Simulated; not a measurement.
# SrPt2: one candidate of a structure search, part 2 of 4

Where does this trial cell of SrPt2 go when cell and atoms are let free?

DFT PBE, scalar-relativistic, plane waves, PAW. The steps go on from the part before.

**4. Coarse relaxation, continued**

The end of the coarse run is made exact in the group found at a tolerance of 0.06 Å and reduced to its primitive cell.

Input file input.yaml:

```yaml
crystal:
  lattice:
    - [3.127406298, 0.0, 0.0]
    - [-1.563703149, 2.7084133021, 0.0]
    - [0.0, 0.0, 7.149907929]
  atoms:
    - { symbol: Sr, position: [0.0, 0.0, 0.5] }
    - { symbol: Pt, position: [0.3333333333, 0.6666666667, 0.8399997163] }
    - { symbol: Pt, position: [0.6666666667, 0.3333333333, 0.1600002837] }
basis:
  ecutwfc: 420
kpoints:
  mp_grid: { grid: [6, 6, 4] }
hamiltonian:
  xc: pbe
scf:
  occupations: { method: gaussian, width: 0.1 }
  lower_state_search: "off"
output:
  forces: true
  stress: true
  eigenvalues: true
relax:
  adjacent_minimum: "off"
  f_tol: 0.04
  max_steps: 70
  cell: { stress_tol: 0.4 }
```

The run is started by

```bash
$ dft run input.yaml --threads 1 --pin off --max-ram 2048MiB --backend cpu --events-out ev --progress --plain --runs-dir out
```

Log:

```text
Warning: RAYON_NUM_THREADS=1 ignored (pool sized by the plan → 1); use --threads N
Engine: dft, aarch64-unknown-linux-gnu
Pseudopotentials: kind: paw
Pseudopotential: Sr, paw, valence charge 10, recommended cutoff 420 eV (normal), Sr.paw
Pseudopotential: Pt, paw, valence charge 18, recommended cutoff 420 eV (normal), Pt.paw
Functional definition: PBE
  parameter kappa = 0.804
  parameter beta = 0.06672455060314922
  exchange = pbe_x(kappa = kappa, mu = beta*pi^2/3)
  correlation = pbe_c(beta = beta)
Crystal: 3 atoms, lattice volume = 60.562 Å³
Basis set: ecut = 420 eV, 1175 PW (Γ), exchange–correlation on 48×48×96 points (8 copies of the dense FFT grid, shifted against one another)
Bands: 28, of which v1, the nominal top of the filled ones, is band 23 counted from 1 (22 counted from 0)
Symmetry: 12 space group operations
Space group: P-3m1 (ITA 164), of the structure as read, at distance tolerance 3.9e-5 Å
k-points: 24 of 144
Non-local potential: Sr, projectors of the file, l = 0: 3, l = 1: 2, l = 2: 2
Non-local potential: Pt, projectors of the file, l = 0: 3, l = 1: 2, l = 2: 2, l = 3: 1
PAW form: soft (Blöchl's): semilocal exchange-correlation on the pseudo side does not see the compensation charge
PAW one-centre angular grid: Sr, 110 points (default); XC on 64 Gauss nodes
PAW one-centre angular grid: Pt, 590 points (default); XC on 64 Gauss nodes
Initial density: superposition of atomic densities (neutral atoms: chi_scale 0, normalization atom), corrected by the library's trained network
Initial wavefunctions: pseudopotential atomic-orbital guess
Functional: x = pbe(κ = 0.804, μ = 0.2195149727645171), c = pbe(β = 0.06672455060314922)
SCF iter   1: F=—  HF=-28589.758826 eV  |F-HF|=—  |Δ(HF+E_count)|=         —  Δρ=6.58e-3  dr2=9.27e-2  ethr=1.77e-3  ⟨swp⟩=7.0  Hψ=3341  notcnv=0
preconditioner: auto → Kerker (q_TF=auto, 2.606 Å⁻¹)  [metal: Δε(μ)=0.119 eV  Ē_g=8.607 eV  σ=0.100 eV  W_gap=0.48  n_scr=22 (ndim 8)  ℏωp=25.2 eV  f_vac=0.000  D(μ)=1.47/eV (n_scr^D=4)]
SCF iter   2: F=—  HF=-28589.757858 eV  |F-HF|=—  |Δ(HF+E_count)|=   9.69e-4  Δρ=2.95e-3  dr2=1.02e-2  ethr=2.01e-4  ⟨swp⟩=1.0  Hψ=864  notcnv=0
SCF iter   3: F=—  HF=-28589.756988 eV  |F-HF|=—  |Δ(HF+E_count)|=   8.70e-4  Δρ=1.23e-3  dr2=2.45e-3  ethr=2.22e-5  ⟨swp⟩=1.2  Hψ=704  notcnv=0
SCF iter   4: F=—  HF=-28589.756818 eV  |F-HF|=—  |Δ(HF+E_count)|=   1.71e-4  Δρ=2.80e-4  dr2=8.56e-5  ethr=5.32e-6  ⟨swp⟩=2.2  Hψ=837  notcnv=0
SCF iter   5: F=—  HF=-28589.756833 eV  |F-HF|=—  |Δ(HF+E_count)|=   1.51e-5  Δρ=5.48e-5  dr2=3.40e-6  ethr=1.86e-7  ⟨swp⟩=2.4  Hψ=993  notcnv=0
SCF iter   6: F=—  HF=-28589.756833 eV  |F-HF|=—  |Δ(HF+E_count)|=   1.50e-7  Δρ=1.58e-5  dr2=8.42e-7  ethr=7.39e-9  ⟨swp⟩=1.8  Hψ=891  notcnv=0
SCF iter   7: F=—  HF=-28589.756833 eV  |F-HF|=—  |Δ(HF+E_count)|=   4.68e-8  Δρ=7.12e-6  dr2=1.60e-7  ethr=1.83e-9  ⟨swp⟩=1.1  Hψ=671  notcnv=0
SCF iter   8: F=-28589.756833 eV  HF=-28589.756833 eV  |F-HF|=8.64e-9  |Δ(HF+E_count)|=   1.06e-8  Δρ=1.97e-6  dr2=9.98e-9  ethr=2.17e-10  ⟨swp⟩=6.9  Hψ=2570  notcnv=0
SCF 1 converged in 8 iterations: F = -28589.756833 eV  dr2 = 9.98e-9
relax step   1: F+E_penalty+E_count = -28589.75683277 eV  Δ(F+E_penalty+E_count) = +0.000e0 eV  max|allowed force component| = 8.152e-2 eV/Å  Δτ_max = 0.0000 Å  P = +0.241 GPa  Ω = 60.562 Å³  (8 SCF iters, dr2 threshold 1.00e-7 eV, accepted)
Crystal: 3 atoms, lattice volume = 60.943 Å³
Basis set: ecut = 420 eV, 1163 PW (Γ), exchange–correlation on 48×48×96 points (8 copies of the dense FFT grid, shifted against one another)
Initial density: handed on by an earlier stage of this run
Initial wavefunctions: those handed on with the density
iter 1 solved again at ethr=2.99e-5 eV; its pass at ethr=3.10e-3 eV (dr2=1.38e-2 eV) is discarded
SCF iter   1: F=—  HF=-28589.760537 eV  |F-HF|=—  |Δ(HF+E_count)|=         —  Δρ=3.15e-3  dr2=1.50e-2  ethr=2.99e-5  ⟨swp⟩=1.6  Hψ=3439  notcnv=0
preconditioner: auto → Resta (q_TF=auto, 2.603 Å⁻¹)  ε∞=9.6  [insulator: Δε(μ)=0.200 eV  Ē_g=8.587 eV  σ=0.100 eV  W_gap=0.60  n_scr=22 (ndim 8)  ℏωp=25.2 eV  f_vac=0.000  D(μ)=1.32/eV (n_scr^D=4)  ε∞_Penn≈9.6]
SCF iter   2: F=—  HF=-28589.758862 eV  |F-HF|=—  |Δ(HF+E_count)|=   1.67e-3  Δρ=1.32e-3  dr2=1.42e-3  ethr=2.99e-5  ⟨swp⟩=1.1  Hψ=674  notcnv=0
SCF iter   3: F=—  HF=-28589.758657 eV  |F-HF|=—  |Δ(HF+E_count)|=   2.04e-4  Δρ=3.99e-4  dr2=5.69e-5  ethr=3.08e-6  ⟨swp⟩=1.5  Hψ=695  notcnv=0
SCF iter   4: F=—  HF=-28589.758656 eV  |F-HF|=—  |Δ(HF+E_count)|=   9.56e-7  Δρ=7.03e-5  dr2=5.81e-6  ethr=1.24e-7  ⟨swp⟩=2.1  Hψ=943  notcnv=0
SCF iter   5: F=—  HF=-28589.758656 eV  |F-HF|=—  |Δ(HF+E_count)|=   1.80e-7  Δρ=1.96e-5  dr2=4.81e-7  ethr=1.26e-8  ⟨swp⟩=2.0  Hψ=919  notcnv=0
SCF iter   6: F=-28589.758656 eV  HF=-28589.758656 eV  |F-HF|=1.36e-8  |Δ(HF+E_count)|=   4.32e-9  Δρ=3.99e-6  dr2=2.26e-8  ethr=6.52e-10  ⟨swp⟩=5.2  Hψ=2450  notcnv=0
SCF 2 converged in 6 iterations: F = -28589.758656 eV  dr2 = 2.26e-8
relax step   2: F+E_penalty+E_count = -28589.75865628 eV  Δ(F+E_penalty+E_count) = -1.824e-3 eV  max|allowed force component| = 1.384e-1 eV/Å  Δτ_max = 0.0154 Å  P = +0.282 GPa  Ω = 60.943 Å³  energy of the carried Pulay correction = -8.237e-5 eV  (6 SCF iters, dr2 threshold 3.00e-7 eV, accepted)
Crystal: 3 atoms, lattice volume = 61.062 Å³
iter 1 solved again at ethr=3.46e-6 eV; its pass at ethr=3.10e-3 eV (dr2=1.59e-3 eV) is discarded
SCF iter   1: F=—  HF=-28589.760654 eV  |F-HF|=—  |Δ(HF+E_count)|=         —  Δρ=1.44e-3  dr2=1.63e-3  ethr=3.46e-6  ⟨swp⟩=2.0  Hψ=3131  notcnv=0
preconditioner: auto → Resta (q_TF=auto, 2.602 Å⁻¹)  ε∞=9.6  [insulator: Δε(μ)=0.165 eV  Ē_g=8.561 eV  σ=0.100 eV  W_gap=0.57  n_scr=22 (ndim 8)  ℏωp=25.1 eV  f_vac=0.000  D(μ)=1.37/eV (n_scr^D=4)  ε∞_Penn≈9.6]
SCF iter   2: F=—  HF=-28589.760446 eV  |F-HF|=—  |Δ(HF+E_count)|=   2.08e-4  Δρ=7.42e-4  dr2=3.89e-4  ethr=3.46e-6  ⟨swp⟩=1.0  Hψ=672  notcnv=0
SCF iter   3: F=—  HF=-28589.760361 eV  |F-HF|=—  |Δ(HF+E_count)|=   8.54e-5  Δρ=9.57e-5  dr2=9.75e-6  ethr=8.45e-7  ⟨swp⟩=1.1  Hψ=675  notcnv=0
SCF iter   4: F=—  HF=-28589.760363 eV  |F-HF|=—  |Δ(HF+E_count)|=   2.59e-6  Δρ=3.48e-5  dr2=6.50e-7  ethr=2.12e-8  ⟨swp⟩=2.1  Hψ=850  notcnv=0
iter 5 did not close the SCF: its close was put off for the readings that it lacked (scf_convergence_deferred on its scf_iter line)
SCF iter   5: F=-28589.760363 eV  HF=-28589.760363 eV  |F-HF|=4.83e-8  |Δ(HF+E_count)|=   8.91e-8  Δρ=1.06e-5  dr2=7.79e-8  ethr=1.41e-9  ⟨swp⟩=2.0  Hψ=1170  notcnv=0
SCF iter   6: F=-28589.760363 eV  HF=-28589.760363 eV  |F-HF|=3.77e-9  |Δ(HF+E_count)|=   6.76e-9  Δρ=3.80e-6  dr2=7.67e-9  ethr=1.69e-10  ⟨swp⟩=2.3  Hψ=2239  notcnv=0
SCF 3 converged in 6 iterations: F = -28589.760363 eV  dr2 = 7.67e-9
relax step   3: F+E_penalty+E_count = -28589.76036315 eV  Δ(F+E_penalty+E_count) = -1.707e-3 eV  max|allowed force component| = 2.622e-2 eV/Å  Δτ_max = 0.0097 Å  P = +0.001 GPa  Ω = 61.062 Å³  energy of the carried Pulay correction = -1.081e-4 eV  (6 SCF iters, dr2 threshold 3.00e-7 eV, accepted)
Initial wavefunctions: pseudopotential atomic-orbital guess (no wavefunctions were taken with the density)
iter 1 solved again at ethr=1.89e-5 eV; its pass at ethr=3.10e-3 eV (dr2=8.68e-3 eV) is discarded
SCF iter   1: F=—  HF=-28589.760442 eV  |F-HF|=—  |Δ(HF+E_count)|=         —  Δρ=5.39e-5  dr2=3.57e-7  ethr=1.89e-5  ⟨swp⟩=2.1  Hψ=4462  notcnv=0
eigensolver tolerance schedule: the retry pair's looser diagonalisation over-reported the residual by 24301.69 of it (diagonalisation noise at an unbounded share of the residual, at the tolerance the schedule requests for it); recorded, not acted on — ethr = c·dr2/N_el stays at c = 1.0e-1
preconditioner: auto → Resta (q_TF=auto, 2.602 Å⁻¹)  ε∞=9.6  [insulator: Δε(μ)=0.157 eV  Ē_g=8.554 eV  σ=0.100 eV  W_gap=0.55  n_scr=22 (ndim 8)  ℏωp=25.1 eV  f_vac=0.000  D(μ)=1.40/eV (n_scr^D=4)  ε∞_Penn≈9.6]
SCF iter   2: F=—  HF=-28589.760462 eV  |F-HF|=—  |Δ(HF+E_count)|=   2.06e-5  Δρ=2.78e-5  dr2=1.64e-7  ethr=7.76e-10  ⟨swp⟩=4.0  Hψ=1957  notcnv=0
SCF iter   3: F=—  HF=-28589.760464 eV  |F-HF|=—  |Δ(HF+E_count)|=   1.11e-6  Δρ=1.66e-5  dr2=3.76e-8  ethr=3.57e-10  ⟨swp⟩=1.0  Hψ=672  notcnv=0
iter 4 did not close the SCF: its close was put off for the readings that it lacked (scf_convergence_deferred on its scf_iter line)
SCF iter   4: F=-28589.760464 eV  HF=-28589.760464 eV  |F-HF|=1.09e-11  |Δ(HF+E_count)|=   6.69e-7  Δρ=1.03e-6  dr2=7.03e-10  ethr=8.17e-11  ⟨swp⟩=2.3  Hψ=894  notcnv=0
iter 5 did not close the SCF: its close was put off for the readings that it lacked (scf_convergence_deferred on its scf_iter line)
SCF iter   5: F=-28589.760464 eV  HF=-28589.760464 eV  |F-HF|=2.18e-11  |Δ(HF+E_count)|=  4.98e-10  Δρ=2.25e-7  dr2=4.11e-11  ethr=1.53e-12  ⟨swp⟩=2.4  Hψ=1182  notcnv=0
SCF iter   6: F=-28589.760464 eV  HF=-28589.760464 eV  |F-HF|=3.64e-12  |Δ(HF+E_count)|=  1.82e-11  Δρ=5.01e-8  dr2=2.49e-12  ethr=1.00e-12  ⟨swp⟩=2.3  Hψ=1840  notcnv=0
SCF 4 converged in 6 iterations: F = -28589.760464 eV  dr2 = 2.49e-12
relax step   4: F+E_penalty+E_count = -28589.76046423 eV  Δ(F+E_penalty+E_count) = -1.011e-4 eV  max|allowed force component| = 2.626e-2 eV/Å  Δτ_max = 0.0000 Å  P = -0.001 GPa  Ω = 61.062 Å³  stress off target by 1.95e-1 GPa  SCF on the basis re-selected at this cell (its energy is not comparable with the rows above)  (6 SCF iters)
basis re-selected at this cell: Δ(F+E_penalty+E_count) = -1.011e-4 eV, ΔP = -0.002 GPa vs the last step (what re-selecting the basis moved, of the pressure what is left beyond the Pulay correction that the steps carried, after the strain that the cell walked since its last selection, with what the two solves' SCF thresholds leave and, on support functions, any second-order correction that the steps lacked; it is no measure of the basis error at this ecutwfc). This SCF's stress stands 1.95e-1 GPa from its target on what of the cell is left free (relax.cell.stress_tol is 4.00e-1 GPa) and its largest allowed force component is 2.63e-2 eV/Å (relax.f_tol is 4.00e-2 eV/Å): within both
SCF converged after 6 iterations
Free energy (F): -28589.760464 eV
Harris-Foulkes:  -28589.760464 eV  (|F-HF|=3.64e-12)
Internal energy: -28589.753470 eV  (E = F + TS)
E sigma→0 (E₀):  -28589.756967 eV
Entropy (-TS):   -0.006994 eV (-2.331 meV/atom)
Fermi energy:    15.639650 eV
--- Per-component energies (eV) ---
  E_band       = -511.440961
  E_kinetic    = 1524.186005
  E_local      = -4826.177139  (includes V_loc(G=0)·N_el)
  E_nonlocal   = 604.189885
  E_hartree    = 1786.405429
  E_xc         = -696.845921
  E_vxc        = -767.536900  (∫ρ·V_xc dr)
  E_paw        = -21603.429002  (= ΣΔE_a)
  E_vpaw       = -618.913980  (= ΣTr[D̂ρ^β])
  E_aug_tail   = 0.000398  (compensation charges beyond the density's cutoff)
  E_ewald      = -5378.083125
  E_smearing   = -0.006994  (= −TS)
  E_closure    = 0.000000  (closes the sum)
  Σ components = -28589.760464   (vs F -28589.760464, Δ=0.00e0)
--- Forces (eV/Å), atoms counted from 1 ---
  atom   1  Sr     0.00000000     0.00000000     0.00000000
  atom   2  Pt     0.00000000     0.00000000     0.02626136
  atom   3  Pt    -0.00000000    -0.00000000    -0.02626136
  max |Σ_I F_I| component: 9.25e-18 eV/Å
--- Stress (GPa, compression-positive) ---
        0.095832       0.000000      -0.000000
        0.000000       0.095832       0.000000
        0.000000       0.000000      -0.195048
  P = ⅓ Tr σ = -0.0011 GPa (-0.011 kbar)
--- Band table (eV; the first three rows and the last of 24) ---
  k-point 0: bands = ["-81.7224", "-81.7148", "-36.0308", "-35.9111", "-35.9094", "-35.9094", "-35.8837", "-35.8837", "-19.5258", "-1.5322", "-0.6112", "-0.6112", "8.7613", "10.9953", "12.7923", "13.2634", "13.2634", "13.3454", "13.3454", "14.3430", "14.3430", "14.8285", "14.8383", "15.1486", "15.1486", "18.1338", "19.9070", "19.9070"]
  k-point 1: bands = ["-81.7224", "-81.7148", "-36.0307", "-35.9113", "-35.9094", "-35.9094", "-35.8837", "-35.8837", "-19.5258", "-1.5369", "-0.6112", "-0.6112", "8.9898", "10.8322", "12.6482", "13.2969", "13.2969", "13.3356", "13.3356", "13.6752", "14.3798", "14.3798", "15.0567", "15.0567", "16.2929", "18.1384", "19.9259", "19.9259"]
  k-point 2: bands = ["-81.7224", "-81.7148", "-36.0306", "-35.9114", "-35.9094", "-35.9094", "-35.8837", "-35.8837", "-19.5257", "-1.5417", "-0.6113", "-0.6113", "9.3140", "10.5522", "12.4051", "13.3096", "13.3096", "13.3496", "13.3496", "13.4312", "14.4236", "14.4236", "14.9557", "14.9557", "16.9103", "18.2293", "19.9427", "19.9427"]
  k-point 23: bands = ["-81.7152", "-81.7152", "-35.9958", "-35.9958", "-35.9760", "-35.9325", "-35.9185", "-35.9185", "-19.0991", "-2.1993", "-2.1993", "-0.9906", "12.2452", "12.2452", "12.2494", "12.9976", "12.9976", "13.2747", "13.3878", "14.4773", "14.4773", "14.7480", "17.1796", "17.1796", "18.7528", "18.7528", "20.7965", "21.5406"]
--- Relaxed structure (3 steps of the walk, 3 accepted, 1 SCFs on fresh bases) ---
  F+E_penalty+E_count = -28589.76046423 eV   max|allowed force component| = 2.626e-2 eV/Å   (the final SCF, on the basis selected at the relaxed cell)
  cell:  # Å, volume = 61.0621 Å³
    - [3.150368111485808, 0.0, 0.0]
    - [-1.575184055742904, 2.728298815819117, -2.833658947469915e-32]
    - [0.0, -7.48054241247971e-32, 7.104251644432216]
  atoms:
    - { symbol: Sr, position: [-1.2357112854962745e-34, -3.1604071044862005e-35, 0.5] }
    - { symbol: Pt, position: [0.33333333333333337, 0.6666666666666667, 0.8392163262885926] }
    - { symbol: Pt, position: [0.6666666666666666, 0.33333333333333337, 0.16078367371140756] }
```

Wall time 7.5 s (1 thread of Arm Neoverse V2, shared host); peak memory 0.34 GiB.

The steps of the relaxation:

```
step  E - E(step 1) (eV/cell)  largest force component (eV/Å)  pressure (GPa)  volume (Å³)
   1                   0.0000                          0.0815            0.24        60.56
   2                  -0.0018                          0.1384            0.28        60.94
   3                  -0.0035                          0.0262            0.00        61.06
   4                  -0.0036                          0.0263            0.00        61.06
```

Step 1 is the start. Step 4 repeats the geometry before it on a plane-wave basis chosen anew for that cell, so its energy need not be comparable with the rows above.

|  | before | after | change |
| --- | --- | --- | --- |
| a (Å) | 3.127 | 3.150 | +0.7 % |
| b (Å) | 3.127 | 3.150 | +0.7 % |
| c (Å) | 7.150 | 7.104 | -0.6 % |
| volume (Å³/atom) | 20.19 | 20.35 | +0.8 % |
| shortest distance (Å) | 2.915 | 2.920 | +0.2 % |
| space group (0.01 Å) | P-3m1 | P-3m1 | same |

Forces and stress were held to the start's 12 operations: a distortion of lower symmetry was not tested.

(Part 2 of 4 ends here.)
